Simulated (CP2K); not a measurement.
# BSi2N2H9 (SMILES BN[SiH2][SiH2]N) at AM1

Aim: the vertical electron affinity of BSi2N2H9 at AM1, from 2 runs. 

The calculation is run with CP2K 2026.2.

1 further run of the same task is left out (set aside as unsound or not needed).

## (1) The structure to begin with

BSi2N2H9 has 14 atoms, charge 0, and is taken as a singlet. SMILES: `BN[SiH2][SiH2]N`. Geometry: relaxed at GFN2-xTB. This is one conformer, not always the lowest.

Bond lengths: B1–N2 1.389 Å, N2–Si3 1.757 Å, Si3–Si4 2.313 Å, Si4–N5 1.729 Å, B1–H6 1.173 Å, B1–H7 1.174 Å, N2–H8 1.010 Å, Si3–H9 1.475 Å, Si3–H10 1.480 Å, Si4–H11 1.467 Å, Si4–H12 1.470 Å, N5–H13 1.008 Å, N5–H14 1.007 Å. Some angles: B1–N2–Si3 130.9°, N2–Si3–Si4 111.8°, Si3–Si4–N5 117.3°, B1–N2–H8 115.8°, Si3–N2–H8 113.2°, N2–B1–H6 118.8°, N2–B1–H7 120.1°, N2–Si3–H9 103.6°, N2–Si3–H10 104.2°, Si4–Si3–H9 114.9°.

## (2) Energy and forces at AM1

run.inp

```
&FORCE_EVAL
 METHOD QUICKSTEP
 &DFT
  CHARGE 0
  MULTIPLICITY 1
  &QS
   METHOD AM1
   EPS_DEFAULT 1.0E-10
   &SE
    &COULOMB
     CUTOFF [angstrom] 50
     RC_RANGE [angstrom] 0
    &END COULOMB
    &EXCHANGE
     CUTOFF [angstrom] 50
     RC_RANGE [angstrom] 0
    &END EXCHANGE
   &END SE
  &END QS
  &POISSON
   PERIODIC NONE
   POISSON_SOLVER ANALYTIC
  &END POISSON
  &SCF
   SCF_GUESS ATOMIC
   EPS_SCF 1.0E-07
   MAX_SCF 50
   &OT ON
    MINIMIZER DIIS
    PRECONDITIONER FULL_SINGLE_INVERSE
   &END OT
   &OUTER_SCF
    EPS_SCF 1.0E-07
    MAX_SCF 10
   &END OUTER_SCF
  &END SCF
  &PRINT
   &MOMENTS
    PERIODIC F
    REFERENCE COM
    MAX_MOMENT 1
   &END MOMENTS
   &MO_CUBES
    NLUMO 3
    NHOMO -1
    WRITE_CUBE F
   &END MO_CUBES
   &HIRSHFELD OFF
   &END HIRSHFELD
  &END PRINT
 &END DFT
 &SUBSYS
  &CELL
   ABC [angstrom] 20.8 20.7 20.5
   PERIODIC NONE
  &END CELL
  &COORD
   B     -0.438150     1.388000     1.631110
   N     -1.007920     1.479310     0.368030
   Si    -0.824310     0.463090    -1.053050
   Si     0.214830    -1.540560    -0.546670
   N      1.885240    -1.477240    -0.106540
   H      0.285680     0.494000     1.860250
   H     -0.679060     2.197240     2.446230
   H     -1.623580     2.265670     0.218790
   H     -2.200430     0.337200    -1.568770
   H     -0.122430     1.325860    -2.029660
   H     -0.408740    -2.257130     0.571690
   H      0.220730    -2.413520    -1.729360
   H      2.129360    -1.006070     0.750530
   H      2.568790    -1.255860    -0.812570
  &END COORD
  &TOPOLOGY
   &CENTER_COORDINATES
   &END CENTER_COORDINATES
  &END TOPOLOGY
 &END SUBSYS
 &PRINT
  &FORCES ON
  &END FORCES
 &END PRINT
&END FORCE_EVAL
&GLOBAL
 PROJECT run
 RUN_TYPE ENERGY_FORCE
 PRINT_LEVEL MEDIUM
&END GLOBAL
```

On the command line:

```console
OMP_NUM_THREADS=1 cp2k.psmp run.inp > run.out
```

Output:

```text
CP2K| version string:                                       CP2K version 2026.2
[...]
 GLOBAL| Method name                                                        CP2K
[...]
 GLOBAL| Run type                                                   ENERGY_FORCE
[...]
                             - Atoms:                                         14
[...]
                             - Spherical basis functions:                     29
[...]
 Number of electrons:                                                         30
[...]
     1 OT DIIS     0.80E-01    0.0     0.26054942       -22.8115148767 -2.28E+01
[...]
    34 OT DIIS     0.80E-01    0.0     0.00000008       -28.5233114209 -1.16E-12
  *** SCF run converged in    34 steps ***
  Core-core repulsion energy [eV]:                           1979.41036943611630
  Core Hamiltonian energy [eV]:                             -1193.92839495819248
  Two-electron integral energy [eV]:                        -3123.28150082535558
  Electronic energy [eV]:                                   -2755.56914537087050
  Total energy [eV]:                                         -776.15877593475386
  Atomic reference energy [eV]:                               774.52355045355637
  Heat of formation [kcal/mol]:                               -37.70919841278720
[...]
 SE_DIPOLE| Moment [Debye]         -0.22444958      -0.43637025       1.04796203
 SE_DIPOLE| Derivative [a.u.]       0.00000000       0.00000000       0.00000000
 *** WARNING in qs_scf_post_se.F:140 :: Printing of MO cube files not ***
 *** implemented for Semi-Empirical method.                           ***
 ENERGY| Total FORCE_EVAL ( QS ) energy [hartree]            -28.523311420920535
 FORCES| Atomic forces [hartree/bohr]
 FORCES|   Atom     x               y               z               |f|
 FORCES|      1 -2.72747114E-02  4.14231720E-03 -6.15338017E-02   6.74349867E-02
 FORCES|      2  7.18887351E-03  6.04872790E-03  3.06075360E-02   3.20169998E-02
 FORCES|      3 -1.58415057E-02  3.81509286E-02  1.10890714E-02   4.27716514E-02
 FORCES|      4  3.24044703E-02 -3.45034104E-02  7.95016710E-03   4.79972935E-02
 FORCES|      5  5.51216809E-03  3.08006966E-02 -1.56955968E-03   3.13293860E-02
 FORCES|      6  1.18148396E-02 -1.47389392E-02  3.19148776E-03   1.91575666E-02
 FORCES|      7 -3.79770292E-03  1.16651356E-02  1.14632302E-02   1.67899846E-02
 FORCES|      8  1.25907255E-02 -1.27966871E-02  8.51797800E-03   1.98705189E-02
 FORCES|      9  9.94686661E-04 -5.47952230E-03 -3.95505758E-03   6.83059636E-03
 FORCES|     10  1.85080819E-03 -6.45206443E-03 -2.85996229E-03   7.29616411E-03
 FORCES|     11 -8.32825523E-03  2.59199205E-03 -6.80157626E-04   8.74876404E-03
 FORCES|     12 -7.11919264E-03  1.21480548E-03 -3.02343519E-03   7.82941993E-03
 FORCES|     13 -1.32086087E-03 -1.23414217E-02 -1.03075772E-02   1.61338623E-02
[...]
```

It took 0.9 s on 1 thread of Arm Neoverse V1, shared host.

## (3) The doublet anion, same level

gas.inp

```
&GLOBAL
 PROJECT_NAME gas
 RUN_TYPE ENERGY_FORCE
 PRINT_LEVEL MEDIUM
&END GLOBAL

&FORCE_EVAL
 METHOD QUICKSTEP
 &DFT
  CHARGE -1
  MULTIPLICITY 2
  LSD T
  &QS
   METHOD AM1
   EPS_DEFAULT 1.0E-10
   &SE
    &COULOMB
     CUTOFF [angstrom] 50
     RC_RANGE [angstrom] 0
    &END COULOMB
    &EXCHANGE
     CUTOFF [angstrom] 50
     RC_RANGE [angstrom] 0
    &END EXCHANGE
   &END SE
  &END QS
  &POISSON
   PERIODIC NONE
   POISSON_SOLVER ANALYTIC
  &END POISSON
  &SCF
   SCF_GUESS ATOMIC
   EPS_SCF 1.0E-07
   MAX_SCF 100
   ADDED_MOS 2
   &DIAGONALIZATION
    ALGORITHM STANDARD
   &END DIAGONALIZATION
   &MIXING
    METHOD DIRECT_P_MIXING
    ALPHA 0.4
   &END MIXING
  &END SCF
  &PRINT
   &MOMENTS
    PERIODIC F
    REFERENCE COM
    MAX_MOMENT 1
   &END MOMENTS
   &MO ON
    ENERGIES T
    OCCUPATION_NUMBERS T
    NDIGITS 6
    &EACH
     QS_SCF 0
    &END EACH
    ADD_LAST NUMERIC
   &END MO
   &HIRSHFELD OFF
   &END HIRSHFELD
  &END PRINT
 &END DFT
 &SUBSYS
  &CELL
   ABC [angstrom] 20.8 20.7 20.5
   PERIODIC NONE
  &END CELL
  &COORD
   B     -0.438150     1.388000     1.631110
   N     -1.007920     1.479310     0.368030
   Si    -0.824310     0.463090    -1.053050
   Si     0.214830    -1.540560    -0.546670
   N      1.885240    -1.477240    -0.106540
   H      0.285680     0.494000     1.860250
   H     -0.679060     2.197240     2.446230
   H     -1.623580     2.265670     0.218790
   H     -2.200430     0.337200    -1.568770
   H     -0.122430     1.325860    -2.029660
   H     -0.408740    -2.257130     0.571690
   H      0.220730    -2.413520    -1.729360
   H      2.129360    -1.006070     0.750530
   H      2.568790    -1.255860    -0.812570
  &END COORD
  &TOPOLOGY
   &CENTER_COORDINATES
   &END CENTER_COORDINATES
  &END TOPOLOGY
 &END SUBSYS
 &PRINT
  &FORCES ON
  &END FORCES
 &END PRINT
&END FORCE_EVAL
```

On the command line:

```console
OMP_NUM_THREADS=1 cp2k.psmp gas.inp > gas.out
```

Output:

```text
CP2K| version string:                                       CP2K version 2026.2
[...]
 GLOBAL| Method name                                                        CP2K
[...]
 GLOBAL| Run type                                                   ENERGY_FORCE
[...]
                             - Atoms:                                         14
[...]
                             - Spherical basis functions:                     29
[...]
 Number of electrons:                                                         16
[...]
     1 P_Mix/Diag. 0.40E+00    0.0     0.38413085       -21.1757826347 -2.12E+01
[...]
    27 DIIS/Diag.  0.66E-07    0.0     0.00000007       -28.5687069885 -1.63E-13
  *** SCF run converged in    27 steps ***
  Core-core repulsion energy [eV]:                           1979.41036943611630
  Core Hamiltonian energy [eV]:                             -1211.24875763696468
  Two-electron integral energy [eV]:                        -3091.11132789709109
  Electronic energy [eV]:                                   -2756.80442158551023
  Total energy [eV]:                                         -777.39405214939381
  Atomic reference energy [eV]:                               774.52355045355637
  Heat of formation [kcal/mol]:                               -66.19534690305160
[...]
 SE_DIPOLE| Moment [Debye]         -0.43613587      -2.26606731      -0.68787944
 SE_DIPOLE| Derivative [a.u.]       0.00000000       0.00000000       0.00000000
 ENERGY| Total FORCE_EVAL ( QS ) energy [hartree]            -28.568706988494050
 FORCES| Atomic forces [hartree/bohr]
 FORCES|   Atom     x               y               z               |f|
 FORCES|      1 -3.22554641E-02  9.29865981E-04 -7.77941352E-02   8.42211795E-02
 FORCES|      2  1.04682190E-02  1.13094876E-02  4.62478190E-02   4.87478090E-02
 FORCES|      3 -1.34072812E-02  3.30334727E-02  4.47664862E-03   3.59305704E-02
 FORCES|      4  1.11130527E-02 -2.48739750E-02  2.32401833E-03   2.73425609E-02
 FORCES|      5  3.01435039E-02  1.62084580E-02  7.21374522E-03   3.49768932E-02
 FORCES|      6  1.15600004E-02 -1.25818845E-02  5.81661750E-03   1.80491126E-02
 FORCES|      7 -3.98204046E-03  1.38682184E-02  1.44424296E-02   2.04148941E-02
 FORCES|      8  1.36693781E-02 -1.35099385E-02  9.41781137E-03   2.14024650E-02
 FORCES|      9 -9.33284415E-04 -3.81994509E-03 -3.88069547E-03   5.52474412E-03
 FORCES|     10  1.22269090E-03 -2.82074760E-03 -3.47321364E-03   4.63840523E-03
 FORCES|     11 -6.85306813E-03 -2.87098718E-03  1.81836268E-03   7.64941521E-03
 FORCES|     12 -5.20416322E-03 -3.64175412E-03 -4.23325736E-03   7.63322709E-03
 FORCES|     13 -3.65570667E-03 -7.63776038E-03 -1.40600994E-02   1.64129817E-02
[...]
```

It took 0.3 s on 1 thread of Arm Neoverse V1, shared host.

## (4) What came out

At AM1:

| quantity | value |
| --- | --- |
| singlet BSi2N2H9: total energy | -28.52331 Eh |
| singlet BSi2N2H9: dipole moment | 1.16 D |
| singlet BSi2N2H9: heat of formation at this unrelaxed shape | -37.7 kcal/mol |
| singlet BSi2N2H9: largest force on an atom | 3.468 eV/Å |
| doublet anion: total energy | -28.56871 Eh |
| doublet anion: HOMO energy (highest over α and β) | -1.60 eV |
| doublet anion: LUMO energy (lowest over α and β) | 6.33 eV |
| doublet anion: heat of formation at this unrelaxed shape | -66.2 kcal/mol |
| doublet anion: largest force on an atom | 4.331 eV/Å |
| vertical electron affinity (to the doublet anion) | 1.235 eV |

What this shows: At fixed nuclei the extra electron is bound by 1.24 eV (28 kcal/mol). The largest force (singlet BSi2N2H9) is 3.47 eV/Å: the shape isn't a stationary point for this species at this level. A minimal valence basis can't be trusted even for the sign of an electron affinity.
